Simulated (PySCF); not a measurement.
**BLYP/def2-TZVP run of CH6AsCu (Cu(AsH3)Me)**

Aim: the vertical ionisation energy of CH6AsCu (Cu(AsH3)Me) at BLYP/def2-TZVP, from 2 runs. Input form: a Python script.

Program for the calculation: PySCF 2.14.0.

## (1) Starting point

CH6AsCu: 9 atoms, total charge 0, spin state singlet. As SMILES, `[CH3][Cu]<-[AsH3]`. Geometry: a GFN2-xTB relaxation, a rough one for these elements and not checked as a minimum.

Bond lengths: Cu1–As2 2.361 Å, Cu1–C6 1.977 Å, As2–H3 1.483 Å, As2–H4 1.483 Å, As2–H5 1.483 Å, C6–H7 1.094 Å, C6–H8 1.094 Å, C6–H9 1.094 Å. Some angles: As2–Cu1–C6 178.8°, Cu1–As2–H3 122.5°, Cu1–As2–H4 125.5°, Cu1–As2–H5 122.0°, Cu1–C6–H7 113.7°, Cu1–C6–H8 113.7°, Cu1–C6–H9 113.5°, H3–As2–H4 92.7°, H3–As2–H5 92.6°, H4–As2–H5 92.7°.

## (2) A single-point energy at BLYP/def2-TZVP

run.py

```python
from pyscf import gto, dft

mol = gto.Mole()
mol.atom = '''
Cu  -0.014390  -0.026230  -0.296590
As  -0.022490  -0.047670   2.064210
H    1.222090  -0.143780   2.864230
H   -0.727810  -1.038110   2.913070
H   -0.525410   1.097870   2.859610
C    0.012160   0.029650  -2.272470
H   -0.983170   0.044180  -2.725340
H    0.518840  -0.825140  -2.729210
H    0.520190   0.909240  -2.677500
'''
mol.spin = 0
mol.max_memory = 1860
mol.charge = 0
mol.verbose = 3
mol.basis = 'def2-tzvp'
mol.build()

myscf = dft.RKS(mol, xc='blyp')
myscf.conv_tol = 1e-10
myscf.grids.level = 3
myscf.kernel()
if not myscf.converged:
    myscf = myscf.newton().run(myscf.mo_coeff, myscf.mo_occ)

etot = myscf.e_tot
print('E(%s) = %.9f' % ('BLYP', etot))
```

Launch:

```sh
$ OMP_NUM_THREADS=1 python run.py
```

Standard output:

```text
converged SCF energy = -3918.23357180291
E(BLYP) = -3918.233571803
```

Wall time 35 s (1 thread of Arm Neoverse V1, shared host); peak memory 1.2 GiB.

## (3) The doublet cation, same level

job.py

```python
from pyscf import gto, dft

mol = gto.M(
    atom='''
Cu    -0.014390    -0.026230    -0.296590
As    -0.022490    -0.047670     2.064210
H      1.222090    -0.143780     2.864230
H     -0.727810    -1.038110     2.913070
H     -0.525410     1.097870     2.859610
C      0.012160     0.029650    -2.272470
H     -0.983170     0.044180    -2.725340
H      0.518840    -0.825140    -2.729210
H      0.520190     0.909240    -2.677500
''',
    basis='def2-tzvp',
    charge=1,
    max_memory=1860,
    spin=1,
    verbose=3,
)

ks = dft.UKS(mol, xc='blyp')
ks.conv_tol = 1e-10
ks.grids.level = 3
ks.kernel()
if not ks.converged:
    ks = ks.newton().run(ks.mo_coeff, ks.mo_occ)

e_final = ks.e_tot
print(f'total energy: {e_final:.8f} hartree')
```

Launch:

```sh
$ OMP_NUM_THREADS=1 python job.py
```

Standard output:

```text
WARN: HOMO -0.0115343668080542 >= LUMO -0.011534366808053

WARN: HOMO -0.513611118892361 >= LUMO -0.51337631651757

WARN: HOMO -0.444696062309153 >= LUMO -0.44499403173413

converged SCF energy = -3917.94069491299  <S^2> = 0.75173861  2S+1 = 2.0017379
total energy: -3917.94069491 hartree
```

Run time: 74 s. Hardware: 1 thread of Arm Neoverse V1, shared host; peak memory 1.2 GiB.

## (4) What came out

At BLYP/def2-TZVP:

```
                                          quantity           value
                     singlet CH6AsCu: total energy  -3918.23357 Eh
                    singlet CH6AsCu: dipole moment          4.58 D
                      singlet CH6AsCu: HOMO energy        -4.81 eV
                      singlet CH6AsCu: LUMO energy        -1.19 eV
                    singlet CH6AsCu: HOMO–LUMO gap         3.62 eV
                      doublet cation: total energy  -3917.94069 Eh
doublet cation: HOMO energy (highest over α and β)       -12.10 eV
 doublet cation: LUMO energy (lowest over α and β)       -11.21 eV
                              doublet cation: ⟨S²⟩           0.752
vertical ionisation energy (to the doublet cation)        7.970 eV
```

The vertical ionisation energy comes to 7.97 eV (769 kJ/mol). The negative HOMO energy of the first species, 4.81 eV, lies 3.16 eV below that difference.
